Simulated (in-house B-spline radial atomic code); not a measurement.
# K¹¹⁺: excited configurations

Wanted: excitation energies of K¹¹⁺ as differences of total energies (ΔSCF).

Method: Dirac-Hartree-Fock, average of configuration, Fermi nucleus, basis-set limit. Code: in-house B-spline radial atomic code version 1.

## Step 1: What is computed

* element: potassium (Z = 19)
* charge: +11
* electrons: 8
* configuration: [He] 2s2 2p4
* Hamiltonian: Dirac-Coulomb
* nucleus: Fermi, rms radius 3.435 fm

The outer shells:

[He] 2s2 2p4
```
[He] core
2s [↑↓]
2p [↑↓][↑ ][↑ ]
```

The boxes draw the filling by Hund's rule, which heavy ions in jj coupling don't follow; these runs average over all states of the configuration.

Input settings:

```ini
Z = 19
electrons = 8.0
configuration = [He] 2s2 2p4
hamiltonian = dirac
method = hf
spin_polarised = False
nucleus = fermi
rms_radius = 3.4349
mass_number = 39
atomic_mass = 38.96370648482
speed_of_light = 137.035999084
```

The reference is known from an earlier run: -534.093285 hartree in all. Up to eight levels, counted from the top:

```
orbital  occupation  energy (eV)  <r> (bohr)
  1s1/2           2     -4027.90     0.08070
  2s1/2           2      -704.11      0.3664
  2p1/2     1.33333      -641.41      0.3230
  2p3/2     2.66667      -638.06      0.3250
```

## Step 2: [He] 2s2 2p3 5d1

Changes to the settings of step 1:

```diff
@@ -2,3 +2,3 @@
 electrons = 8.0
-configuration = [He] 2s2 2p4
+configuration = [He] 2s2 2p3 5d1
 hamiltonian = dirac
```

From the run's result record (rounded, not every field):

```text
{
  "status": "converged",
  "scf [iteration, energy, orbital gradient]": [
    [1, -508.040070614, 0.945],
    [2, -513.609415419, 0.0664],
    [3, -513.629956188, 0.0308],
    [4, -513.634465422, 0.0143],
    [5, -513.635728821, 0.00103],
    [6, -513.635734192, 3.31e-05],
    [7, -513.635734194, 5.21e-07],
    [8, -513.635734194, 8.34e-09]
  ],
  "energy [hartree]": {"total": -513.635734194, "kinetic": 518.129566928, "nuclear": -1108.45807313, "coulomb": 95.8034620628, "exact_exchange": -19.1106900505},
  "breit [hartree]": {"gaunt": 0.1378364, "retardation": -0.008306058, "frequency_dependence": -0.0001106881},
  "qed [hartree]": {"self_energy": 0.1137611, "uehling": -0.00815518, "wichmann_kroll": 2.715474e-05},
  "recoil [hartree]": 0.006394609,
  "total_with_corrections [hartree]": -513.394286826,
  "orbitals [hartree, bohr; first row names the columns]": [
    ["name", "occ", "eps", "<r>"],
    ["1s1/2", 2.0, -150.92642, 0.080582],
    ["2s1/2", 2.0, -27.650465, 0.36006],
    ["2p1/2", 1.0, -25.697404, 0.3146],
    ["2p3/2", 2.0, -25.56862, 0.31649],
    ["5d3/2", 0.4, -2.9551864, 2.7932],
    ["5d5/2", 0.6, -2.9541318, 2.7944]
  ],
  "sum_r [bohr^k]": {"-1": 58.33994, "1": 4.62276, "2": 9.551097},
  "energy_minus_base [hartree]": 20.4575509,
  "energy_minus_base_with_corrections [hartree]": 20.449392
}
```

Wall time 0.84 s (1 thread, shared host).

energy_minus_base is the energy less that of the reference run.

## Step 3: [He] 2s2 2p3 6g1

Changes to the settings of step 2:

```diff
@@ -2,3 +2,3 @@
 electrons = 8.0
-configuration = [He] 2s2 2p3 5d1
+configuration = [He] 2s2 2p3 6g1
 hamiltonian = dirac
```

Results of the run:

```text
{
  "status": "converged",
  "scf [iteration, energy, orbital gradient]": [
    [1, -507.064302648, 0.946],
    [2, -512.656063436, 0.0659],
    [3, -512.676023454, 0.0306],
    [4, -512.680413013, 0.0142],
    [5, -512.681647712, 0.000985],
    [6, -512.681652717, 3.34e-05],
    [7, -512.681652719, 5.39e-07],
    [8, -512.681652719, 9.68e-09]
  ],
  "energy [hartree]": {"total": -512.681652719, "kinetic": 517.174435975, "nuclear": -1105.49835103, "coulomb": 94.729514049, "exact_exchange": -19.087251709},
  "breit [hartree]": {"gaunt": 0.1377491, "retardation": -0.008280278, "frequency_dependence": -0.0001108625},
  "qed [hartree]": {"self_energy": 0.1137721, "uehling": -0.008155948, "wichmann_kroll": 2.71573e-05},
  "recoil [hartree]": 0.006386909,
  "total_with_corrections [hartree]": -512.440264542,
  "orbitals [hartree, bohr; first row names the columns]": [
    ["name", "occ", "eps", "<r>"],
    ["1s1/2", 2.0, -151.08425, 0.080582],
    ["2s1/2", 2.0, -27.795757, 0.35986],
    ["2p1/2", 1.0, -25.845601, 0.31439],
    ["2p3/2", 2.0, -25.716678, 0.31628],
    ["6g7/2", 0.44444, -2.0004889, 3.6651],
    ["6g9/2", 0.55556, -2.0003611, 3.6655]
  ],
  "sum_r [bohr^k]": {"-1": 58.18417, "1": 5.493181, "2": 15.79995},
  "energy_minus_base [hartree]": 21.4116324,
  "energy_minus_base_with_corrections [hartree]": 21.4034143
}
```

It took 0.89 s on 1 thread, shared host.

## Step 4: Configuration [He] 2s2 2p3 4p1

Changes to the settings of step 3:

```diff
@@ -2,3 +2,3 @@
 electrons = 8.0
-configuration = [He] 2s2 2p3 6g1
+configuration = [He] 2s2 2p3 4p1
 hamiltonian = dirac
```

Results of the run:

```text
{
  "status": "converged",
  "scf [iteration, energy, orbital gradient]": [
    [1, -510.096568807, 0.941],
    [2, -515.623227753, 0.0636],
    [3, -515.635291834, 0.0306],
    [4, -515.63801069, 0.0147],
    [5, -515.638807532, 0.000494],
    [6, -515.638809416, 1.39e-05],
    [7, -515.638809417, 1.47e-07]
  ],
  "energy [hartree]": {"total": -515.638809417, "kinetic": 520.144053713, "nuclear": -1114.27681126, "coulomb": 97.6280555969, "exact_exchange": -19.1341074704},
  "breit [hartree]": {"gaunt": 0.1386797, "retardation": -0.008476457, "frequency_dependence": -0.000113806},
  "qed [hartree]": {"self_energy": 0.1137395, "uehling": -0.008153037, "wichmann_kroll": 2.714769e-05},
  "recoil [hartree]": 0.006401743,
  "total_with_corrections [hartree]": -515.396704684,
  "orbitals [hartree, bohr; first row names the columns]": [
    ["name", "occ", "eps", "<r>"],
    ["1s1/2", 2.0, -150.63118, 0.080591],
    ["2s1/2", 2.0, -27.41076, 0.36032],
    ["2p1/2", 1.0, -25.453338, 0.31457],
    ["2p3/2", 2.0, -25.324828, 0.31647],
    ["4p1/2", 0.33333, -4.9651186, 1.7375],
    ["4p3/2", 0.66667, -4.9544218, 1.7414]
  ],
  "sum_r [bohr^k]": {"-1": 58.64619, "1": 3.569428, "2": 4.113015},
  "energy_minus_base [hartree]": 18.4544757,
  "energy_minus_base_with_corrections [hartree]": 18.4469742
}
```

Wall time 0.47 s (1 thread, shared host).

## Step 5: Run with [He] 2s1 2p4 4d1

Changes to the settings of step 4:

```diff
@@ -2,3 +2,3 @@
 electrons = 8.0
-configuration = [He] 2s2 2p3 4p1
+configuration = [He] 2s1 2p4 4d1
 hamiltonian = dirac
```

Results of the run:

```text
{
  "status": "converged",
  "scf [iteration, energy, orbital gradient]": [
    [1, -506.868695419, 0.822],
    [2, -512.867181415, 0.103],
    [3, -512.903876489, 0.0472],
    [4, -512.91159883, 0.0215],
    [5, -512.913632239, 0.00197],
    [6, -512.913647278, 3.96e-06],
    [7, -512.913647279, 1.49e-07]
  ],
  "energy [hartree]": {"total": -512.913647279, "kinetic": 517.174472228, "nuclear": -1110.38957736, "coulomb": 98.3292584617, "exact_exchange": -18.0278006113},
  "breit [hartree]": {"gaunt": 0.1407035, "retardation": -0.009671433, "frequency_dependence": -0.0001576751},
  "qed [hartree]": {"self_energy": 0.1085276, "uehling": -0.007793655, "wichmann_kroll": 2.595366e-05},
  "recoil [hartree]": 0.006110148,
  "total_with_corrections [hartree]": -512.675902823,
  "orbitals [hartree, bohr; first row names the columns]": [
    ["name", "occ", "eps", "<r>"],
    ["1s1/2", 2.0, -150.24695, 0.080711],
    ["2s1/2", 1.0, -27.51391, 0.36038],
    ["2p1/2", 1.3333, -25.077038, 0.31651],
    ["2p3/2", 2.6667, -24.948351, 0.31844],
    ["4d3/2", 0.4, -4.6405697, 1.6859],
    ["4d5/2", 0.6, -4.6386047, 1.6868]
  ],
  "sum_r [bohr^k]": {"-1": 58.4416, "1": 3.479433, "2": 3.921368},
  "energy_minus_base [hartree]": 21.1796378,
  "energy_minus_base_with_corrections [hartree]": 21.167776
}
```

Wall time 0.72 s (1 thread, shared host).

## Step 6: Configuration [He] 2s1 2p4 6s1

Changes to the settings of step 5:

```diff
@@ -2,3 +2,3 @@
 electrons = 8.0
-configuration = [He] 2s1 2p4 4d1
+configuration = [He] 2s1 2p4 6s1
 hamiltonian = dirac
```

Results of the run:

```text
{
  "status": "converged",
  "scf [iteration, energy, orbital gradient]": [
    [1, -504.402085626, 0.824],
    [2, -510.443622073, 0.161],
    [3, -510.471823195, 0.0717],
    [4, -510.477850805, 0.0317],
    [5, -510.479486438, 0.00403],
    [6, -510.479495742, 0.000157],
    [7, -510.479495755, 1.08e-05],
    [8, -510.479495755, 2.81e-06],
    [9, -510.479495755, 1.16e-06],
    [10, -510.479495755, 5.14e-07],
    [11, -510.479495755, 9.24e-08]
  ],
  "energy [hartree]": {"total": -510.479495755, "kinetic": 514.747255261, "nuclear": -1102.53380412, "coulomb": 95.298458515, "exact_exchange": -17.9914054117},
  "breit [hartree]": {"gaunt": 0.140681, "retardation": -0.009634638, "frequency_dependence": -0.0001577489},
  "qed [hartree]": {"self_energy": 0.1086538, "uehling": -0.007802156, "wichmann_kroll": 2.598192e-05},
  "recoil [hartree]": 0.006092815,
  "total_with_corrections [hartree]": -510.241636713,
  "orbitals [hartree, bohr; first row names the columns]": [
    ["name", "occ", "eps", "<r>"],
    ["1s1/2", 2.0, -150.67865, 0.080713],
    ["2s1/2", 1.0, -27.905753, 0.3635],
    ["2p1/2", 1.3333, -25.50319, 0.31616],
    ["2p3/2", 2.6667, -25.374318, 0.31809],
    ["6s1/2", 1.0, -2.2402877, 4.082]
  ],
  "sum_r [bohr^k]": {"-1": 58.02814, "1": 5.876704, "2": 19.30177},
  "energy_minus_base [hartree]": 23.6137894,
  "energy_minus_base_with_corrections [hartree]": 23.6020421
}
```

Run time: 0.74 s. Hardware: 1 thread, shared host.

## Step 7: The excitation energies

| net move | configuration | energy above the reference (eV) | with Breit, QED, recoil (eV) | largest <r> (bohr) |
| --- | --- | --- | --- | --- |
| 2p → 4p | [He] 2s2 2p3 4p1 | 502.17 | 501.97 | 1.74 |
| 2p → 5d | [He] 2s2 2p3 5d1 | 556.68 | 556.46 | 2.79 |
| 2s → 4d | [He] 2s1 2p4 4d1 | 576.33 | 576.00 | 1.69 |
| 2p → 6g | [He] 2s2 2p3 6g1 | 582.64 | 582.42 | 3.67 |
| 2s → 6s | [He] 2s1 2p4 6s1 | 642.56 | 642.24 | 4.08 |

Quantum defects of the promoted electron, δ = n − ζ/√(−2ε) with ζ = 12 and ε its orbital energy in hartree:

| promotion | δ |
| --- | --- |
| 2p → 4p | 0.189 |
| 2p → 5d | 0.063 |
| 2s → 4d | 0.061 |
| 2p → 6g | 0.001 |
| 2s → 6s | 0.331 |

**Reading.** The energies run from 502.17 eV (2p → 4p) to 642.56 eV (2s → 6s). Of those tabulated, the defect is largest for 6s (0.33) and least for 6g (0.00): low angular momentum penetrates the core, high angular momentum stays outside it. Two partly filled shells share a symmetry and can mix in the average, which may lower the energy, for: 2p → 4p; 2s → 6s. These are averages over configurations, without correlation, not spectroscopic levels.
